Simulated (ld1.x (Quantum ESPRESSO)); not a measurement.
# Tin: generating and testing a TM potential

Do these settings give a usable potential? It is generated, then checked for transferability, scattering, ghosts and hardness.

Method: ld1.x (Quantum ESPRESSO) 7.5, LDA (PW92), scalar-relativistic.

**1. The design**

Typed settings, in words:

- element: tin (Sn, Z = 50)
- type: norm-conserving Troullier–Martins (Kleinman–Bylander form)
- frozen core: [Kr] 4d10
- valence charge: 4
- reference configuration: 5s2 5p2
- partial waves: 5s (bound): rc 1.55 bohr; 5p (bound): rc 2.10 bohr; 5d channel at 0.2 Ry: rc 2.15 bohr
- local potential: the d channel
- core correction: not asked for

**2. Generating the potential**

Sn.in reads:

```
 &input
   title='Sn', zed=50., rel=1, dft='PW', iswitch=3,
   config='[Kr] 4d10 5s2 5p2 5d-2',
   nld=3, rlderiv=2.35, eminld=-3.0, emaxld=5.0, deld=0.02
 /
 &inputp
   pseudotype=2, tm=.true., lloc=2,
   nlcc=.false.,
   file_pseudopw='Sn.UPF', file_wfcaegen='ae.wfc', file_wfcncgen='nc.wfc', file_beta='beta', file_chi='chi'
 /
3
5S  1  0   2.00   0.00  1.55  1.55  0.0
5P  2  1   2.00   0.00  2.10  2.10  0.0
5D  3  2  -2.00   0.20  2.15  2.15  0.0
 &test
   configts(1)='5s2 5p2'
 /
```

The run is started by

```bash
$ ld1.x < Sn.in > Sn.out
```

What the program wrote to Sn.out (without the banner and most projector matrices):

```text
     Program LD1 v.7.5
     --------------------------- All-electron run ----------------------------

     Sn
     scalar relativistic calculation

     atomic number is 50.00
     dft =PW   lsd =0 sic =0 latt =0  beta=0.20 tr2=1.0E-14
     Exchange-correlation= PW
                           (   1   4   0   0   0   0   0)
     mesh =1243 r(mesh) = 100.78374 a.u. xmin = -7.00 dx = 0.01250
     1 Ry =  13.60569312 eV, c = 137.03599908

     n l     nl                  e(Ry)          e(Ha)          e(eV)
     1 0     1S 1( 2.00)     -2130.0013     -1065.0006    -28980.1438
     2 0     2S 1( 2.00)      -321.6207      -160.8104     -4375.8727
     2 1     2P 1( 6.00)      -288.8957      -144.4479     -3930.6266
     3 0     3S 1( 2.00)       -62.0248       -31.0124      -843.8910
     3 1     3P 1( 6.00)       -51.3300       -25.6650      -698.3808
     4 0     4S 1( 2.00)        -9.8236        -4.9118      -133.6574
     4 1     4P 1( 6.00)        -6.5827        -3.2914       -89.5628
     3 2     3D 1(10.00)       -34.8155       -17.4077      -473.6889
     4 2     4D 1(10.00)        -1.9039        -0.9520       -25.9040
     5 0     5S 1( 2.00)        -0.7946        -0.3973       -10.8106
     5 1     5P 1( 2.00)        -0.2843        -0.1421        -3.8677

     final scf error:  7.7E-15 reached in  29 iterations

     Etot =  -12343.733368 Ry,   -6171.866684 Ha, -167945.048200 eV

     Ekin =   12884.596380 Ry,    6442.298190 Ha,  175303.864366 eV
     Encl =  -29860.120378 Ry,  -14930.060189 Ha, -406267.634484 eV
     Eh   =    4950.550539 Ry,    2475.275270 Ha,   67355.671425 eV
     Exc  =    -318.759909 Ry,    -159.379955 Ha,   -4336.949507 eV

     normalization and overlap integrals

     s(1S/1S) =  1.000000  <r> =   0.0291  <r2> =    0.0011  r(max) =   0.0188
     s(2S/2S) =  1.000000  <r> =   0.1256  <r2> =    0.0186  r(max) =   0.1068
     s(2P/2P) =  1.000000  <r> =   0.1096  <r2> =    0.0147  r(max) =   0.0853
     s(3S/3S) =  1.000000  <r> =   0.3399  <r2> =    0.1321  r(max) =   0.3090
     s(3P/3P) =  1.000000  <r> =   0.3381  <r2> =    0.1327  r(max) =   0.3013
     s(4S/4S) =  1.000000  <r> =   0.8183  <r2> =    0.7583  r(max) =   0.7412
     s(4P/4P) =  1.000000  <r> =   0.8858  <r2> =    0.8977  r(max) =   0.7890
     s(3D/3D) =  1.000000  <r> =   0.3148  <r2> =    0.1177  r(max) =   0.2498
     s(4D/4D) =  1.000000  <r> =   1.1010  <r2> =    1.4446  r(max) =   0.8829
     s(5S/5S) =  1.000000  <r> =   2.3833  <r2> =    6.4960  r(max) =   2.0147
     s(5P/5P) =  1.000000  <r> =   3.2214  <r2> =   12.1613  r(max) =   2.5548

     ------------------------ End of All-electron run ------------------------

     --------------------- Generating NC pseudopotential ---------------------

      Generating local pot.: lloc=2, matching radius rcloc =   2.1500

      Wfc   5S  rcut= 1.550  Using Troullier-Martins method

      Wfc   5P  rcut= 2.092  Using Troullier-Martins method

     ------------------- End of pseudopotential generation -------------------

     [... the all-electron block is printed once more ...]


     Computing logarithmic derivative in   2.35548
     Computing logarithmic derivative in   2.35548
     Computing the partial wave expansion
     R is outside the sphere for l=    0 j= 0.00
     R is outside the sphere for l=    1 j= 0.00
       no projector for channel:   2

     ---------------------- Testing the pseudopotential ----------------------

     Sn
     scalar relativistic calculation

     atomic number is 50.00   valence charge is  4.00
     dft =PW   lsd =0 sic =0 latt =0  beta=0.20 tr2=1.0E-14
     mesh =1243 r(mesh) = 100.78374 xmin = -7.00 dx = 0.01250

     n l     nl             e AE (Ry)        e PS (Ry)    De AE-PS (Ry)
     1 0     5S   1( 2.00)       -0.79456       -0.79456       -0.00001
     2 1     5P   1( 2.00)       -0.28427       -0.28427       -0.00000

     eps = 8.4E-18  iter =  6

     Etot =  -12343.733368 Ry,   -6171.866684 Ha, -167945.048200 eV
     Etotps =    -6.816105 Ry,      -3.408052 Ha,     -92.737829 eV

     Ekin =       2.207603 Ry,       1.103801 Ha,      30.035963 eV
     Encl =      -9.602241 Ry,      -4.801120 Ha,    -130.645138 eV
     Ehrt =       5.182039 Ry,       2.591019 Ha,      70.505228 eV
     Ecxc =      -1.732006 Ry,      -0.866003 Ha,     -23.565148 eV
     Epseu=      -2.871499 Ry,      -1.435750 Ha,     -39.068734 eV

     ---------------------- End of pseudopotential test ----------------------
```

Wall time 2.3 s (1 thread of Neoverse-N1, shared host). This counts the later configuration tests of the new file too.

All-electron and pseudo partial waves u(r) = r·R(r), from the program's wave files:

```csv
r (bohr),5s AE,5s PS,5p AE,5p PS
0.108,-0.1209,0.0586,-0.0486,0.0020
0.215,0.2032,0.1110,0.1528,0.0080
0.322,0.1553,0.1529,0.1078,0.0179
0.430,-0.0972,0.1819,-0.0556,0.0319
0.538,-0.2939,0.1980,-0.1929,0.0496
0.645,-0.3559,0.2055,-0.2551,0.0709
0.752,-0.3038,0.2109,-0.2480,0.0959
0.860,-0.1798,0.2212,-0.1916,0.1246
0.968,-0.0242,0.2432,-0.1072,0.1569
1.075,0.1339,0.2825,-0.0118,0.1924
1.182,0.2802,0.3432,0.0848,0.2313
1.290,0.4079,0.4246,0.1774,0.2737
1.398,0.5126,0.5143,0.2614,0.3187
1.505,0.5937,0.5937,0.3346,0.3648
1.612,0.6540,0.6540,0.3976,0.4109
1.720,0.6960,0.6960,0.4509,0.4554
1.828,0.7219,0.7219,0.4947,0.4957
1.935,0.7342,0.7342,0.5294,0.5295
2.042,0.7356,0.7356,0.5565,0.5565
2.150,0.7281,0.7281,0.5768,0.5768
2.258,0.7135,0.7135,0.5911,0.5911
2.365,0.6937,0.6937,0.6000,0.6000
2.472,0.6699,0.6699,0.6043,0.6043
2.580,0.6429,0.6429,0.6048,0.6048
2.688,0.6139,0.6139,0.6019,0.6019
2.795,0.5839,0.5839,0.5962,0.5962
```

**3. Testing the new file in other configurations**

Sn.test.in reads:

```
 &input
   title='Sn', zed=50., rel=1, dft='PW', iswitch=2,
   config='[Kr] 4d10 5s2 5p2 5d-2'
 /
 &test
   file_pseudo='Sn.UPF', nconf=10,
   configts(1)='5s2 5p2',
   configts(2)='5s2 5p1',
   configts(3)='5s2 5p0',
   configts(4)='5s1 5p0',
   configts(5)='5s1 5p2',
   configts(6)='5s1 5p3',
   configts(7)='5s2 5p1.5',
   configts(8)='5s0 5p4',
   configts(9)='5s2 5p2', lsdts(9)=1,
   configts(10)='5s2 5p1', lsdts(10)=1
 /
```

The run is started by

```bash
$ ld1.x < Sn.test.in > Sn.test.out
```

Sn.test.out, the pseudopotential blocks:

```text
     ---------------------- Testing the pseudopotential ----------------------

     Sn
     scalar relativistic calculation

     atomic number is 50.00   valence charge is  4.00
     dft =PW   lsd =0 sic =0 latt =0  beta=0.20 tr2=1.0E-14
     mesh =1243 r(mesh) = 100.78374 xmin = -7.00 dx = 0.01250

     n l     nl             e AE (Ry)        e PS (Ry)    De AE-PS (Ry)
     1 0     5S   1( 2.00)       -0.79456       -0.79456       -0.00001
     2 1     5P   1( 2.00)       -0.28427       -0.28427       -0.00000

     eps = 6.7E-16  iter =  4

     Etot =  -12343.733368 Ry,   -6171.866684 Ha, -167945.048200 eV
     Etotps =    -6.816105 Ry,      -3.408052 Ha,     -92.737828 eV

     Ekin =       2.207603 Ry,       1.103801 Ha,      30.035963 eV
     Encl =      -9.602240 Ry,      -4.801120 Ha,    -130.645137 eV
     Ehrt =       5.182039 Ry,       2.591019 Ha,      70.505228 eV
     Ecxc =      -1.732006 Ry,      -0.866003 Ha,     -23.565148 eV
     Epseu=      -2.871499 Ry,      -1.435749 Ha,     -39.068733 eV

     ---------------------- End of pseudopotential test ----------------------

     ---------------------- Testing the pseudopotential ----------------------

     Sn
     [...]
     n l     nl             e AE (Ry)        e PS (Ry)    De AE-PS (Ry)
     1 0     5S   1( 2.00)       -1.33455       -1.33302       -0.00153
     2 1     5P   1( 1.00)       -0.77314       -0.77152       -0.00162

     eps = 1.4E-15  iter =  7

     Etot =  -12343.212111 Ry,   -6171.606055 Ha, -167937.956130 eV
     Etotps =    -6.295313 Ry,      -3.147656 Ha,     -85.652091 eV
     dEtot_ae =       0.521258 Ry
     dEtot_ps =       0.520792 Ry,   Delta E=       0.000465 Ry

     [...]
     ---------------------- End of pseudopotential test ----------------------

     ---------------------- Testing the pseudopotential ----------------------

     Sn
     [...]
     n l     nl             e AE (Ry)        e PS (Ry)    De AE-PS (Ry)
     1 0     5S   1( 2.00)       -1.94992       -1.94143       -0.00849  !
     2 1     5P   1( 0.00)       -1.33233       -1.32369       -0.00864  !

     eps = 8.9E-15  iter = 12

     Etot =  -12342.164169 Ry,   -6171.082085 Ha, -167923.698163 eV
     Etotps =    -5.251464 Ry,      -2.625732 Ha,     -71.449801 eV
     dEtot_ae =       1.569199 Ry
     dEtot_ps =       1.564641 Ry,   Delta E=       0.004558 Ry

     [...]
     ---------------------- End of pseudopotential test ----------------------

     ---------------------- Testing the pseudopotential ----------------------

     Sn
     [...]
     n l     nl             e AE (Ry)        e PS (Ry)    De AE-PS (Ry)
     1 0     5S   1( 1.00)       -2.67939       -2.64279       -0.03660  !
     2 1     5P   1( 0.00)       -1.99568       -1.96209       -0.03359  !

     eps = 2.7E-15  iter = 28

     Etot =  -12339.852864 Ry,   -6169.926432 Ha, -167892.251247 eV
     Etotps =    -2.959471 Ry,      -1.479735 Ha,     -40.265654 eV
     dEtot_ae =       3.880504 Ry
     dEtot_ps =       3.856634 Ry,   Delta E=       0.023871 Ry

     [...]
     ---------------------- End of pseudopotential test ----------------------

     ---------------------- Testing the pseudopotential ----------------------

     Sn
     [...]
     n l     nl             e AE (Ry)        e PS (Ry)    De AE-PS (Ry)
     1 0     5S   1( 1.00)       -1.40024       -1.39613       -0.00411
     2 1     5P   1( 2.00)       -0.82438       -0.82260       -0.00178

     eps = 4.8E-15  iter = 13

     Etot =  -12342.643487 Ry,   -6171.321744 Ha, -167930.219613 eV
     Etotps =    -5.727681 Ry,      -2.863840 Ha,     -77.929066 eV
     dEtot_ae =       1.089881 Ry
     dEtot_ps =       1.088424 Ry,   Delta E=       0.001457 Ry

     [...]
     ---------------------- End of pseudopotential test ----------------------

     ---------------------- Testing the pseudopotential ----------------------

     Sn
     [...]
     n l     nl             e AE (Ry)        e PS (Ry)    De AE-PS (Ry)
     1 0     5S   1( 1.00)       -0.85883       -0.85674       -0.00209
     2 1     5P   1( 3.00)       -0.32914       -0.32924        0.00010

     eps = 9.2E-15  iter = 14

     Etot =  -12343.213250 Ry,   -6171.606625 Ha, -167937.971636 eV
     Etotps =    -6.296954 Ry,      -3.148477 Ha,     -85.674422 eV
     dEtot_ae =       0.520118 Ry
     dEtot_ps =       0.519151 Ry,   Delta E=       0.000967 Ry

     [...]
     ---------------------- End of pseudopotential test ----------------------

     ---------------------- Testing the pseudopotential ----------------------

     Sn
     [...]
     n l     nl             e AE (Ry)        e PS (Ry)    De AE-PS (Ry)
     1 0     5S   1( 2.00)       -1.05285       -1.05243       -0.00042
     2 1     5P   1( 1.50)       -0.51774       -0.51726       -0.00048

     eps = 5.9E-15  iter = 10

     Etot =  -12343.533949 Ry,   -6171.766974 Ha, -167942.334960 eV
     Etotps =    -6.616737 Ry,      -3.308369 Ha,     -90.025296 eV
     dEtot_ae =       0.199419 Ry
     dEtot_ps =       0.199367 Ry,   Delta E=       0.000052 Ry

     [...]
     ---------------------- End of pseudopotential test ----------------------

     ---------------------- Testing the pseudopotential ----------------------

     Sn
     [...]
     n l     nl             e AE (Ry)        e PS (Ry)    De AE-PS (Ry)
     1 0     5S   1( 0.00)       -0.91711       -0.91031       -0.00679  !
     2 1     5P   1( 4.00)       -0.36979       -0.36979       -0.00000

     eps = 4.1E-15  iter =  7

     Etot =  -12342.674646 Ry,   -6171.337323 Ha, -167930.643550 eV
     Etotps =    -5.762370 Ry,      -2.881185 Ha,     -78.401043 eV
     dEtot_ae =       1.058722 Ry
     dEtot_ps =       1.053734 Ry,   Delta E=       0.004988 Ry

     [...]
     ---------------------- End of pseudopotential test ----------------------

     ---------------------- Testing the pseudopotential ----------------------

     Sn
     [...]
     n l     nl             e AE (Ry)        e PS (Ry)    De AE-PS (Ry)
     1 0     5S   1( 1.00)       -0.82020       -0.82764        0.00744  !
     2 1     5P   1( 2.00)       -0.31145       -0.31433        0.00288
     1 0     5S   2( 1.00)       -0.74664       -0.72881       -0.01783  !
     2 1     5P   2( 0.00)       -0.23554       -0.22599       -0.00955  !

     eps = 6.9E-15  iter = 22

     Etot =  -12343.770808 Ry,   -6171.885404 Ha, -167945.557595 eV
     Etotps =    -6.859778 Ry,      -3.429889 Ha,     -93.332037 eV
     dEtot_ae =      -0.037440 Ry
     dEtot_ps =      -0.043674 Ry,   Delta E=       0.006234 Ry

     [...]
     ---------------------- End of pseudopotential test ----------------------

     ---------------------- Testing the pseudopotential ----------------------

     Sn
     [...]
     n l     nl             e AE (Ry)        e PS (Ry)    De AE-PS (Ry)
     1 0     5S   1( 1.00)       -1.35442       -1.35976        0.00533  !
     2 1     5P   1( 1.00)       -0.79429       -0.79654        0.00225
     1 0     5S   2( 1.00)       -1.30870       -1.29639       -0.01231  !
     2 1     5P   2( 0.00)       -0.74528       -0.73689       -0.00839  !

     eps = 2.4E-15  iter = 16

     Etot =  -12343.224251 Ry,   -6171.612126 Ha, -167938.121311 eV
     Etotps =    -6.310086 Ry,      -3.155043 Ha,     -85.853096 eV
     dEtot_ae =       0.509117 Ry
     dEtot_ps =       0.506019 Ry,   Delta E=       0.003098 Ry

     [...]
     ---------------------- End of pseudopotential test ----------------------
```

The tests as a table, with energies relative to 5s2 5p2. Spin-polarised rows fill open shells by Hund's rule and count from the unpolarised reference.

```tsv
valence configuration	charge	ΔE all-electron (eV)	error AE − PS (meV)
5s2 5p1	+1	7.092	+6.3
5s2 5p0	+2	21.350	+62
5s1 5p0	+3	52.797	+325
5s1 5p2	+1	14.829	+20
5s1 5p3	0	7.077	+13
5s2 5p1.5	+0.5	2.713	+0.7
5s0 5p4	0	14.405	+68
5s2 5p2 (spin-polarised)	0	-0.509	+85
5s2 5p1 (spin-polarised)	+1	6.927	+42
```

**4. Does it scatter like the atom?**

Taken from the files of the generation run. The phase is arctan(r·u′/u) with u = r·R, unwrapped, with energies in Ry. A pole is an energy at which the radial function vanishes at the test radius. The pseudo phase is shifted by a multiple of π to meet the all-electron one at the reference energy. Levels narrower than the energy grid can be missing from the poles. The last column is the largest difference on the grid between −1 and +1 Ry.

| channel | radius (bohr) | reference (Ry) | poles AE | poles PS | energies with phases within 0.05 rad (Ry) | largest difference near zero (rad) |
| --- | --- | --- | --- | --- | --- | --- |
| s | 2.35 | -0.79 | 1.43 | 0.42, 2.22 | below 0.2 | 3.004 |
| p | 2.35 | -0.28 | 2.92 | 3.02 | the whole range | 0.003 |
| d | 2.35 | 0.20 | -1.75 | 0.76 | -0.9 to 0.5 | 2.765 |

Phases (rad) along the scan:

| E (Ry) | s AE | s PS | p AE | p PS |
| --- | --- | --- | --- | --- |
| -3.00 | 1.217 | 1.219 | 1.282 | 1.281 |
| -2.52 | 1.145 | 1.146 | 1.245 | 1.245 |
| -2.04 | 1.016 | 1.016 | 1.193 | 1.193 |
| -1.56 | 0.735 | 0.733 | 1.111 | 1.111 |
| -1.08 | 0.006 | 0.004 | 0.968 | 0.969 |
| -0.60 | -0.879 | -0.880 | 0.668 | 0.668 |
| -0.12 | -1.251 | -1.266 | -0.019 | -0.018 |
| 0.36 | -1.411 | -1.513 | -0.807 | -0.805 |
| 0.84 | -1.500 | -4.504 | -1.181 | -1.178 |
| 1.32 | -1.559 | -4.627 | -1.353 | -1.349 |
| 1.80 | -1.604 | -4.680 | -1.448 | -1.444 |
| 2.28 | -1.642 | -4.717 | -1.511 | -1.506 |
| 2.76 | -1.678 | -4.745 | -1.557 | -1.550 |
| 3.24 | -1.716 | -4.769 | -1.595 | -1.586 |
| 3.72 | -1.758 | -4.790 | -1.628 | -1.617 |
| 4.20 | -1.812 | -4.811 | -1.659 | -1.646 |
| 4.68 | -1.888 | -4.831 | -1.693 | -1.674 |

**5. Plane-wave convergence, by spherical Bessel functions**

This step uses the generator's waves and projectors in a separate script. Basis: spherical Bessel functions vanishing at 20 bohr, q² up to the cutoff; potential fixed at the reference.

All-electron valence levels (Ry): 5s -0.7946, 5p -0.2843. The lowest levels of each channel (Ry) by cutoff; the last column sums, over occupied levels, occupation times the distance from the level at 400 Ry. 

| cutoff (Ry) | s #1 | s #2 | p #1 | p #2 | d #1 | f #1 | Σ f·Δε (mRy) |
| --- | --- | --- | --- | --- | --- | --- | --- |
| 8 | -25.3999 | -0.7383 | -0.2816 | 0.0253 | 0.0489 | 0.1068 | 120.5 |
| 12 | -37.8016 | -0.7413 | -0.2874 | 0.0006 | 0.0488 | 0.1068 | 113.2 |
| 18 | -42.7320 | -0.7605 | -5.6407 | -0.2836 | 0.0488 | 0.1068 | 72.2 |
| 25 | -43.1059 | -0.7784 | -9.8711 | -0.2846 | 0.0487 | 0.1068 | 34.2 |
| 35 | -43.2221 | -0.7917 | -12.0946 | -0.2847 | 0.0486 | 0.1068 | 7.3 |
| 50 | -43.7649 | -0.7930 | -13.1650 | -0.2848 | 0.0486 | 0.1068 | 4.7 |
| 60 | -43.8289 | -0.7941 | -13.4038 | -0.2848 | 0.0485 | 0.1068 | 2.6 |
| 80 | -43.8690 | -0.7944 | -13.4811 | -0.2848 | 0.0483 | 0.1068 | 1.9 |
| 100 | -43.9002 | -0.7949 | -13.4816 | -0.2848 | 0.0483 | 0.1068 | 0.8 |
| 120 | -43.9005 | -0.7950 | -13.4818 | -0.2848 | 0.0483 | 0.1068 | 0.6 |
| 400 | -43.9027 | -0.7953 | -13.4834 | -0.2848 | 0.0483 | 0.1068 | 0.0 |

The sum stays within 10 mRy from 35 Ry and within 1 mRy from 100 Ry. The sum leaves out empty levels, which can need more. Ghost test: ghost states, bound below the all-electron valence or empty levels of the same l: s at -597.3 eV, p at -183.5 eV.

**6. Outcome**

| quantity | value |
| --- | --- |
| cutoffs for 10 and 1 mRy, occupied levels | 35 Ry and 100 Ry |
| bound ghosts | s at -597.33 eV, p at -183.45 eV |
| largest test error (AE − PS) | +325 meV, for 5s1 5p0 |
| largest phase difference near zero energy, channels read | 3.004 rad |

**Reading.** A bound ghost (s, p) makes it unfit for use: electrons would fall into a state below the valence levels of that channel. By total energies transferability is poor: the largest error is 325 meV on 52.8 eV, for 5s1 5p0. It counts as soft, with 35 Ry needed at the looser tolerance. The slowest level is 5s: taken alone it needs 70 Ry to come within 1 mRy, against 21 Ry for 5p. The s channel scatters worst near zero energy, by up to 3.00 rad.
